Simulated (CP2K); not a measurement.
# PM6 run of C2H9NSi2 (SMILES CC1[SiH2]N[SiH2]1)

What is the vertical singlet–triplet gap of C2H9NSi2 at PM6? 

Program for the calculation: CP2K 2026.2.

7 further runs of the same task are left out: 2 that didn't finish, 5 set aside as unsound or not needed.

**1. The structure to begin with**

The species is C2H9NSi2 (14 atoms), meant as a singlet with charge 0. As SMILES, `CC1[SiH2]N[SiH2]1`. Geometry: relaxed at GFN2-xTB.

Bond lengths: C1–C2 1.522 Å, C2–Si3 1.921 Å, Si3–N4 1.742 Å, C2–Si5 1.921 Å, N4–Si5 1.742 Å, C1–H6 1.090 Å, C1–H7 1.088 Å, C1–H8 1.090 Å, C2–H9 1.091 Å, Si3–H10 1.464 Å, Si3–H11 1.465 Å, N4–H12 1.006 Å, Si5–H13 1.464 Å, Si5–H14 1.464 Å. Some angles: C1–C2–Si3 117.1°, C1–C2–Si5 117.2°, Si3–C2–Si5 89.5°, C2–Si3–N4 84.3°, Si3–N4–Si5 101.8°, C2–Si5–N4 84.3°, C1–C2–H9 108.0°, Si3–C2–H9 112.1°, Si5–C2–H9 112.1°, C2–C1–H6 111.0°.

**2. Energy and gradient at PM6**

Contents of gas.inp:

```
&GLOBAL
  PROJECT_NAME gas
  RUN_TYPE ENERGY_FORCE
  PRINT_LEVEL MEDIUM
&END GLOBAL

&FORCE_EVAL
  METHOD QS
  &DFT
    CHARGE 0
    MULTIPLICITY 1
    ! Quickstep
    &QS
      METHOD PM6
      EPS_DEFAULT 1.0E-10
      &SE
        &COULOMB
          CUTOFF [angstrom] 50
          RC_RANGE [angstrom] 0
        &END COULOMB
        &EXCHANGE
          CUTOFF [angstrom] 50
          RC_RANGE [angstrom] 0
        &END EXCHANGE
      &END SE
    &END QS
    &POISSON
      PERIODIC NONE
      POISSON_SOLVER ANALYTIC
    &END POISSON
    &SCF
      SCF_GUESS ATOMIC
      EPS_SCF 1.0E-06
      MAX_SCF 30
      &OT ON
        MINIMIZER DIIS
        PRECONDITIONER FULL_ALL
      &END OT
      &OUTER_SCF
        EPS_SCF 1.0E-06
        MAX_SCF 8
      &END OUTER_SCF
    &END SCF
    &PRINT
      &MOMENTS
        PERIODIC F
        REFERENCE COM
        MAX_MOMENT 1
      &END MOMENTS
      &MO_CUBES
        NLUMO 3
        NHOMO -1
        WRITE_CUBE F
      &END MO_CUBES
      &HIRSHFELD OFF
      &END HIRSHFELD
    &END PRINT
  &END DFT
  &SUBSYS
    &CELL
      ABC [angstrom] 12.9 12.8 11.4
      PERIODIC NONE
    &END CELL
    &COORD
      C     -1.384730     1.123550     0.463350
      C     -0.306680     0.069500     0.668740
      Si     1.470020     0.508100     0.085970
      N      1.312530    -0.919020    -0.900570
      Si    -0.309460    -1.433120    -0.527730
      H     -1.208740     1.990590     1.100020
      H     -1.402220     1.463520    -0.569890
      H     -2.370670     0.725240     0.703770
      H     -0.331990    -0.238690     1.715420
      H      1.604050     1.740760    -0.692860
      H      2.541730     0.409290     1.079290
      H      1.978490    -1.329810    -1.532870
      H     -0.369260    -2.766000     0.075900
      H     -1.223070    -1.343930    -1.668530
    &END COORD
    &TOPOLOGY
      &CENTER_COORDINATES
      &END CENTER_COORDINATES
    &END TOPOLOGY
  &END SUBSYS
  &PRINT
    &FORCES ON
    &END FORCES
  &END PRINT
&END FORCE_EVAL
```

Launch:

```console
$ OMP_NUM_THREADS=1 cp2k.psmp gas.inp > gas.out
```

The log of the run:

```text
CP2K| version string:                                       CP2K version 2026.2
[...]
 GLOBAL| Method name                                                        CP2K
[...]
 GLOBAL| Run type                                                   ENERGY_FORCE
[...]
                             - Atoms:                                         14
[...]
                             - Spherical basis functions:                     39
[...]
 Number of electrons:                                                         30
[...]
     1 OT DIIS     0.15E+00    0.0     0.27144143       -18.8663517867 -1.89E+01
[...]
     9 OT DIIS     0.15E+00    0.0     0.00000026       -25.5103924682 -1.49E-10
  *** SCF run converged in     9 steps ***
  Core-core repulsion energy [eV]:                           2046.76917030865320
  Core Hamiltonian energy [eV]:                             -1089.73213275547869
  Two-electron integral energy [eV]:                        -3302.42023867539910
  Electronic energy [eV]:                                   -2740.94225209317801
  Total energy [eV]:                                         -694.17308178452504
  Atomic reference energy [eV]:                               692.88956445636131
  Heat of formation [kcal/mol]:                               -29.59861508428397
[...]
 SE_DIPOLE| Moment [Debye]         -0.35594312       0.22699141       0.31675782
 SE_DIPOLE| Derivative [a.u.]       0.00000000       0.00000000       0.00000000
 *** WARNING in qs_scf_post_se.F:140 :: Printing of MO cube files not ***
 *** implemented for Semi-Empirical method.                           ***
 ENERGY| Total FORCE_EVAL ( QS ) energy [hartree]            -25.510392468240532
 FORCES| Atomic forces [hartree/bohr]
 FORCES|   Atom     x               y               z               |f|
 FORCES|      1  4.25282864E-03 -3.60360518E-03 -1.22428339E-03   5.70713515E-03
 FORCES|      2 -6.22004416E-03  6.02121622E-03 -1.17922957E-03   8.73696609E-03
 FORCES|      3 -2.68570985E-02 -1.37399161E-02  7.96465879E-04   3.01781940E-02
 FORCES|      4  2.42253283E-02 -1.49383734E-02 -2.27684614E-02   3.64475564E-02
 FORCES|      5  9.10348941E-03  2.56427811E-02  1.32353342E-02   3.02588799E-02
 FORCES|      6 -8.90169846E-04  4.10405367E-03  2.47005890E-03   4.87204781E-03
 FORCES|      7 -3.23325194E-03  4.83672287E-03 -6.03852756E-03   8.38520252E-03
 FORCES|      8 -4.62100397E-03 -5.73599926E-05  1.11066158E-03   4.75295035E-03
 FORCES|      9  1.86216452E-03 -6.13092414E-03  1.40147639E-02   1.54100452E-02
 FORCES|     10  1.79129075E-03  1.01547266E-03  2.13665641E-03   2.96735706E-03
 FORCES|     11 -5.55995191E-04  2.04834613E-03  5.13391939E-04   2.18367209E-03
 FORCES|     12  4.70468712E-03 -3.00090832E-03 -4.10205265E-03   6.92577559E-03
 FORCES|     13 -2.18687051E-03  2.39605958E-04 -3.63301429E-05   2.20025760E-03
[...]
```

Run time: 1.2 s. Hardware: 1 thread of Intel Xeon 6975P-C (Granite Rapids), shared host; peak memory 0.19 GiB.

**3. The triplet**

Contents of mol.inp:

```
&GLOBAL
  PROJECT_NAME mol
  RUN_TYPE ENERGY_FORCE
  PRINT_LEVEL MEDIUM
&END GLOBAL

&FORCE_EVAL
  METHOD QUICKSTEP
  &DFT
    MULTIPLICITY 3
    SPIN_POLARIZED T
    &QS
      METHOD PM6
      EPS_DEFAULT 1.0E-10
      &SE
        &COULOMB
          CUTOFF [angstrom] 50
          RC_RANGE [angstrom] 0
        &END COULOMB
        &EXCHANGE
          CUTOFF [angstrom] 50
          RC_RANGE [angstrom] 0
        &END EXCHANGE
      &END SE
    &END QS
    &POISSON
      PERIODIC NONE
      POISSON_SOLVER ANALYTIC
    &END POISSON
    &SCF
      SCF_GUESS ATOMIC
      EPS_SCF 1.0E-06
      MAX_SCF 40
      &OT
        MINIMIZER CG
        PRECONDITIONER FULL_SINGLE_INVERSE
      &END OT
      &OUTER_SCF
        EPS_SCF 1.0E-06
        MAX_SCF 10
      &END OUTER_SCF
    &END SCF
    &PRINT
      &MOMENTS
        PERIODIC F
        REFERENCE COM
        MAX_MOMENT 1
      &END MOMENTS
      &MO_CUBES
        NLUMO 3
        NHOMO -1
        WRITE_CUBE F
      &END MO_CUBES
      &HIRSHFELD OFF
      &END HIRSHFELD
    &END PRINT
  &END DFT
  &SUBSYS
    &CELL
      ABC 12.9 12.8 11.4
      PERIODIC NONE
    &END CELL
    &COORD
      C     -1.384730     1.123550     0.463350
      C     -0.306680     0.069500     0.668740
      Si     1.470020     0.508100     0.085970
      N      1.312530    -0.919020    -0.900570
      Si    -0.309460    -1.433120    -0.527730
      H     -1.208740     1.990590     1.100020
      H     -1.402220     1.463520    -0.569890
      H     -2.370670     0.725240     0.703770
      H     -0.331990    -0.238690     1.715420
      H      1.604050     1.740760    -0.692860
      H      2.541730     0.409290     1.079290
      H      1.978490    -1.329810    -1.532870
      H     -0.369260    -2.766000     0.075900
      H     -1.223070    -1.343930    -1.668530
    &END COORD
    &TOPOLOGY
      &CENTER_COORDINATES
      &END CENTER_COORDINATES
    &END TOPOLOGY
  &END SUBSYS
  &PRINT
    &FORCES ON
    &END FORCES
  &END PRINT
&END FORCE_EVAL
```

Launch:

```console
$ OMP_NUM_THREADS=1 cp2k.psmp -i mol.inp -o mol.out
```

The log of the run, cut to the lines that bear on the results:

```text
CP2K| version string:                                       CP2K version 2026.2
[...]
 GLOBAL| Method name                                                        CP2K
[...]
 GLOBAL| Run type                                                   ENERGY_FORCE
[...]
                             - Atoms:                                         14
[...]
                             - Spherical basis functions:                     39
[...]
 Number of electrons:                                                         16
[...]
     1 OT CG       0.80E-01    0.0     0.09872529       -18.8938017364 -1.89E+01
[...]
    30 OT CG       0.34E+00    0.0     0.00000075       -25.3682404566 -2.44E-10
  *** SCF run converged in    30 steps ***
  Core-core repulsion energy [eV]:                           2046.76917030865320
  Core Hamiltonian energy [eV]:                             -1087.49993545030475
  Two-electron integral energy [eV]:                        -3299.14832737836105
  Electronic energy [eV]:                                   -2737.07409913948550
  Total energy [eV]:                                         -690.30492883083207
  Atomic reference energy [eV]:                               692.88956445636131
  Heat of formation [kcal/mol]:                                59.60311819289067
[...]
 SE_DIPOLE| Moment [Debye]          4.38429857       2.47427282       0.14345894
 SE_DIPOLE| Derivative [a.u.]       0.00000000       0.00000000       0.00000000
 *** WARNING in qs_scf_post_se.F:140 :: Printing of MO cube files not ***
 *** implemented for Semi-Empirical method.                           ***
 ENERGY| Total FORCE_EVAL ( QS ) energy [hartree]            -25.368240456749710
[...]
```

Run time: 2.1 s. Hardware: 1 thread of Intel Xeon 6975P-C (Granite Rapids), shared host; peak memory 0.19 GiB.

**4. Summary of results**

Level: PM6.

| quantity | value |
| --- | --- |
| singlet: total energy | -25.51039 Eh |
| singlet: dipole moment | 0.53 D |
| singlet: heat of formation at this unrelaxed shape | -29.6 kcal/mol |
| singlet: largest force on an atom | 1.874 eV/Å |
| triplet: total energy | -25.36824 Eh |
| triplet: dipole moment | 5.04 D |
| triplet: heat of formation at this unrelaxed shape | 59.6 kcal/mol |
| triplet: largest force on an atom | 4.541 eV/Å |
| vertical energy of the triplet above the singlet | 3.868 eV |

In words: At this shape the triplet lies 3.87 eV (89 kcal/mol) above the singlet. The largest force (singlet) is 1.87 eV/Å: the shape isn't a stationary point for this species at this level.
